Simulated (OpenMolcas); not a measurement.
# Re²⁺ among point charges: CASSCF and CASPT2 levels and susceptibility, part 2 of 2

Aim: the splitting of the states of Re²⁺ in the field of 3 point charges, its lowest levels with spin-orbit coupling and its magnetic susceptibility.

OpenMolcas 26.06; ANO-RCC-VDZP, DKH2, active space 5 electrons in 5 orbitals (5d), orbitals: per spin and parity. Surroundings: 3 point charges of -1 e arranged as a planar triangle (D3h), 1.71 Å from the ion. The steps go on from the part before.

## 7. CASPT2: IPEA 0.25, imaginary shift 0.1 (closed shells correlated: 4f 5s 5p)

a.inp reads:

```
>>> COPY JOB001 $Project.JobIph
&CASPT2
Multistate=1 1
Frozen=23
IPEA=0.25
Imaginary=0.1
MaxIter=60
WThr=0.0 0.3 0.05
PrWF=0.5
NoMix
>>> COPY JOB002 $Project.JobIph
&CASPT2
Multistate=24 1 2 3 4 5 6 7 8 9 10 11 12 13 14 15 16 17 18 19 20 21 22
23 24
NoMult
Frozen=23
IPEA=0.25
Imaginary=0.1
MaxIter=60
WThr=0.0 0.3 0.05
PrWF=0.5
NoMix
>>> COPY JOB003 $Project.JobIph
&CASPT2
Multistate=75 1 2 3 4 5 6 7 8 9 10 11 12 13 14 15 16 17 18 19 20 21 22
23 24 25 26 27 28 29 30 31 32 33 34 35 36 37 38 39 40 41 42 43 44 45 46
47 48 49 50 51 52 53 54 55 56 57 58 59 60 61 62 63 64 65 66 67 68 69 70
71 72 73 74 75
NoMult
Frozen=23
IPEA=0.25
Imaginary=0.1
MaxIter=60
WThr=0.0 0.3 0.05
PrWF=0.5
NoMix
```

The run is started by

```
OMP_NUM_THREADS=1 MOLCAS_MEM=1689 MOLCAS_PROJECT=a pymolcas a.inp > a.log
```

Output:

```text
Orbital specifications:
      -----------------------

      Symmetry species                           1
                                                 a
      Frozen orbitals                           23
      Inactive orbitals                         11
      Active orbitals                            5
      Secondary orbitals                        29
      Deleted orbitals                           0
      Number of basis functions                 68
Type of calculation                        SS-CASPT2
      Fock operator                              state-specific
      IPEA shift                                 0.25
      Real shift                                 0.00
      Imaginary shift                            0.10
      The input orbitals will be transformed to quasi-canonical
Reference energy:      -16677.7509840014
      E2 (Non-variational):      -0.7925706489
      Shift correction:          -0.0001606048
      E2 (Variational):          -0.7927312537
      Total energy:          -16678.5437152551
      Residual norm:              0.0000001838
      Reference weight:           0.91873
      Contributions to the CASPT2 correlation energy
      Active & Virtual Only:         -0.0347219527
      One Inactive Excited:          -0.1710817435
      Two Inactive Excited:          -0.5867669527
::    CASPT2 Root  1     Total energy: -16678.54371526
Orbital specifications:
      -----------------------

      Symmetry species                           1
                                                 a
      Frozen orbitals                           23
      Inactive orbitals                         11
      Active orbitals                            5
      Secondary orbitals                        29
      Deleted orbitals                           0
      Number of basis functions                 68
Type of calculation                        SS-CASPT2
      Fock operator                              state-specific
      IPEA shift                                 0.25
      Real shift                                 0.00
      Imaginary shift                            0.10
      The input orbitals will be transformed to quasi-canonical
Reference energy:      -16677.7036766199
      E2 (Non-variational):      -0.8077326014
      Shift correction:          -0.0002705896
      E2 (Variational):          -0.8080031911
      Total energy:          -16678.5116798110
      Residual norm:              0.0000002096
      Reference weight:           0.90911
      Contributions to the CASPT2 correlation energy
      Active & Virtual Only:         -0.0509016317
      One Inactive Excited:          -0.1647009867
      Two Inactive Excited:          -0.5921299830
Reference energy:      -16677.7036766025
      E2 (Non-variational):      -0.8080542823
      Shift correction:          -0.0002739944
      E2 (Variational):          -0.8083282767
      Total energy:          -16678.5120048792
      Residual norm:              0.0000002091
      Reference weight:           0.90882
      Contributions to the CASPT2 correlation energy
      Active & Virtual Only:         -0.0511212045
      One Inactive Excited:          -0.1647754561
      Two Inactive Excited:          -0.5921576216
::    CASPT2 Root  1     Total energy: -16678.51167981
::    CASPT2 Root  2     Total energy: -16678.51200488
::    CASPT2 Root  3     Total energy: -16678.49106376
::    CASPT2 Root  4     Total energy: -16678.49924466
::    CASPT2 Root  5     Total energy: -16678.49926178
::    CASPT2 Root  6     Total energy: -16678.48997136
::    CASPT2 Root  7     Total energy: -16678.47042512
::    CASPT2 Root  8     Total energy: -16678.46330306
::    CASPT2 Root  9     Total energy: -16678.46315400
::    CASPT2 Root 10     Total energy: -16678.46992999
::    CASPT2 Root 11     Total energy: -16678.46993710
::    CASPT2 Root 12     Total energy: -16678.45116359
::    CASPT2 Root 13     Total energy: -16678.43742170
::    CASPT2 Root 14     Total energy: -16678.43889715
::    CASPT2 Root 15     Total energy: -16678.43893508
::    CASPT2 Root 16     Total energy: -16678.40084800
::    CASPT2 Root 17     Total energy: -16678.40083490
::    CASPT2 Root 18     Total energy: -16678.39354309
::    CASPT2 Root 19     Total energy: -16678.35820132
::    CASPT2 Root 20     Total energy: -16678.35737909
::    CASPT2 Root 21     Total energy: -16678.35916216
::    CASPT2 Root 22     Total energy: -16678.35922517
::    CASPT2 Root 23     Total energy: -16678.31157835
::    CASPT2 Root 24     Total energy: -16678.31140056
Orbital specifications:
      -----------------------

      Symmetry species                           1
                                                 a
      Frozen orbitals                           23
      Inactive orbitals                         11
      Active orbitals                            5
      Secondary orbitals                        29
      Deleted orbitals                           0
      Number of basis functions                 68
Type of calculation                        SS-CASPT2
      Fock operator                              state-specific
      IPEA shift                                 0.25
      Real shift                                 0.00
      Imaginary shift                            0.10
      The input orbitals will be transformed to quasi-canonical
Reference energy:      -16677.6643609667
      E2 (Non-variational):      -0.8045323683
      Shift correction:          -0.0002905975
      E2 (Variational):          -0.8048229658
      Total energy:          -16678.4691839325
      Residual norm:              0.0000001978
      Reference weight:           0.91129
      Contributions to the CASPT2 correlation energy
      Active & Virtual Only:         -0.0503475576
      One Inactive Excited:          -0.1616124082
      Two Inactive Excited:          -0.5925724025
Reference energy:      -16677.6547173610
      E2 (Non-variational):      -0.8049646641
      Shift correction:          -0.0003066914
      E2 (Variational):          -0.8052713555
      Total energy:          -16678.4599887165
      Residual norm:              0.0000006072
      Reference weight:           0.91070
      Contributions to the CASPT2 correlation energy
      Active & Virtual Only:         -0.0482082273
      One Inactive Excited:          -0.1644643092
      Two Inactive Excited:          -0.5922921276
::    CASPT2 Root  1     Total energy: -16678.46918393
::    CASPT2 Root  2     Total energy: -16678.45998872
::    CASPT2 Root  3     Total energy: -16678.46321204
::    CASPT2 Root  4     Total energy: -16678.46321884
::    CASPT2 Root  5     Total energy: -16678.45928147
::    CASPT2 Root  6     Total energy: -16678.46034108
::    CASPT2 Root  7     Total energy: -16678.46034560
::    CASPT2 Root  8     Total energy: -16678.45781668
::    CASPT2 Root  9     Total energy: -16678.45774749
::    CASPT2 Root 10     Total energy: -16678.45194218
::    CASPT2 Root 11     Total energy: -16678.45191374
::    CASPT2 Root 12     Total energy: -16678.44958241
::    CASPT2 Root 13     Total energy: -16678.43672495
::    CASPT2 Root 14     Total energy: -16678.45000038
::    CASPT2 Root 15     Total energy: -16678.43639187
::    CASPT2 Root 16     Total energy: -16678.43582093
::    CASPT2 Root 17     Total energy: -16678.43587311
::    CASPT2 Root 18     Total energy: -16678.43410248
::    CASPT2 Root 19     Total energy: -16678.43411265
::    CASPT2 Root 20     Total energy: -16678.43163208
::    CASPT2 Root 21     Total energy: -16678.43125976
::    CASPT2 Root 22     Total energy: -16678.42872021
::    CASPT2 Root 23     Total energy: -16678.42865802
::    CASPT2 Root 24     Total energy: -16678.41444452
::    CASPT2 Root 25     Total energy: -16678.41442190
::    CASPT2 Root 26     Total energy: -16678.42436004
::    CASPT2 Root 27     Total energy: -16678.42435796
::    CASPT2 Root 28     Total energy: -16678.41895047
::    CASPT2 Root 29     Total energy: -16678.41779741
::    CASPT2 Root 30     Total energy: -16678.41283325
```

This run took 34 s in all on 1 thread, shared host.

SS-CASPT2: lowest energy less the reference's lowest, -0.7927 hartree; reference weights 0.897 to 0.919.

States without spin-orbit coupling:

| state | degeneracy | E (cm-1) | free-ion L (%) |
| --- | --- | --- | --- |
| 6A1 | 1 | 0 | S (100) |
| 4E | 2 | 6995 | G (43) |
| 4E | 2 | 9758 | D (60) |
| 4A2 | 1 | 11556 | G (73) |
| 4A1 | 1 | 11795 | G (73) |
| 4A1 | 1 | 16085 | D (82) |
| 4E | 2 | 16193 | G (79) |
| 2A1 | 1 | 16358 | G (46) |
| 4E | 2 | 17665 | G (100) |
| 2E | 2 | 17668 | G (35) |
| 2E | 2 | 18298 | H (65) |
| 2A2 | 1 | 18376 | F (82) |
| 2A1 | 1 | 18531 | F (85) |
| 2E | 2 | 18860 | H (32) |
| 2E | 2 | 20145 | D (43) |
| 4A2 | 1 | 20313 | P (97) |
| 2A2 | 1 | 20568 | F (56) |
| 2A1 | 1 | 20660 | I (62) |
| 4E | 2 | 23001 | D (48) |
| 4A1 | 1 | 23329 | F (82) |
| 2A2 | 1 | 23482 | H (72) |
| doublet | 1 | 23555 | H (73) |
| 2E | 2 | 23674 | I (60) |
| 2E | 2 | 24056 | I (79) |

With spin-orbit coupling:

| E (cm-1) | Degeneracy | 2S+1 | g |
| --- | --- | --- | --- |
| 0 | 2 | 6 | 1.83 5.57 5.57 |
| 470 | 2 | 6 | 0.00 0.00 5.78 |
| 920 | 2 | 6 | 0.00 0.00 9.80 |
| 4490 | 2 | 4 | 1.13 1.13 1.32 |
| 6390 | 2 | 4 | 0.00 0.00 2.06 |
| 7260 | 2 | 4 | 0.18 0.18 3.61 |
| 8440 | 2 | 4 | 0.04 0.04 5.64 |
| 10660 | 2 | 4 | 0.01 0.01 9.24 |
| 11320 | 2 | 4 | 0.00 0.00 0.49 |
| 11400 | 2 | 4 | 0.27 0.33 0.33 |
| 12230 | 2 | 4 | 1.06 1.06 7.22 |
| 12630 | 2 | 4 | 1.06 1.06 3.54 |
| 12920 | 2 | 4 | 0.00 0.00 3.48 |
| 13830 | 2 | 4 | 2.10 2.25 2.25 |
| 13890 | 2 | 4 | 0.00 0.00 11.35 |
| 14680 | 2 | 4 | 0.05 0.05 6.99 |
| 15490 | 2 | 4 | 1.06 3.53 3.53 |
| 15840 | 2 | 4 | 0.00 0.00 5.37 |
| 16690 | 2 | 4 | 0.00 0.00 3.75 |
| 17150 | 2 | 4 | 0.19 0.19 3.17 |
| 17160 | 2 | 4 | 1.75 4.03 4.03 |
| 17560 | 2 | 4 | 0.22 0.22 6.78 |
| 18250 | 2 | 2 | 1.99 3.46 3.46 |
| 18800 | 2 | 2 | 0.13 0.13 6.03 |

Powder χT (cm³ K/mol): 2.05 at 2 K, 2.07 at 5 K, 2.10 at 10 K, 2.15 at 20 K, 2.31 at 50 K, 2.57 at 100 K, 2.81 at 150 K, 3.02 at 200 K, 3.19 at 250 K, 3.32 at 300 K.

## 8. The methods side by side

A. CASSCF
B. SS-CASPT2, IPEA 0.25, imaginary shift 0.1 (closed shells correlated: 4f 5s 5p)

| method | ground state | first gap with spin-orbit (cm-1) | χT at 300 K |
| --- | --- | --- | --- |
| A | 6A1 | 267.1 | 3.87 |
| B | 6A1 | 472.0 | 3.32 |

## 9. What came out

This closing draws on all 2 parts.

| quantity | value |
| --- | --- |
| method | SS-CASPT2, IPEA 0.25, imaginary shift 0.1 (closed shells correlated: 4f 5s 5p) |
| spin-free ground state | 6A1, 1-fold in its orbital part |
| lowest level | 2-fold, g = 1.83, 5.57, 5.57 |
| next level | 472.0 cm⁻¹ |
| χT at 300 K | 3.32 cm³ K/mol |
| effective moment at 300 K | 5.15 μB |

Cost by method:

| method | time of its own steps | time with the reference |
| --- | --- | --- |
| A. CASSCF | 29 s | 29 s |
| B. SS-CASPT2, IPEA 0.25, imaginary shift 0.1, +4f 5s 5p | 34 s | 64 s |

Times are of one thread on a shared host.

The spin-free ground state (6A1) comes to 100 % from free-ion S terms and keeps the highest spin of the shell. χT at 300 K is 3.32, against 4.39 cm³ K/mol for the spin alone, so spin-orbit coupling lowers it. An active space of the d shell alone favours high spin; real ions in strong fields can be low spin. CASPT2 does not keep the components of a term degenerate, and the means are used. The field of point charges can differ much from that of real complexes. With metal d orbitals alone active, the gaps between spin states are rough; where two lie within a few thousand cm-1, their order is open. This is an electrostatic model: the charges have no orbitals.
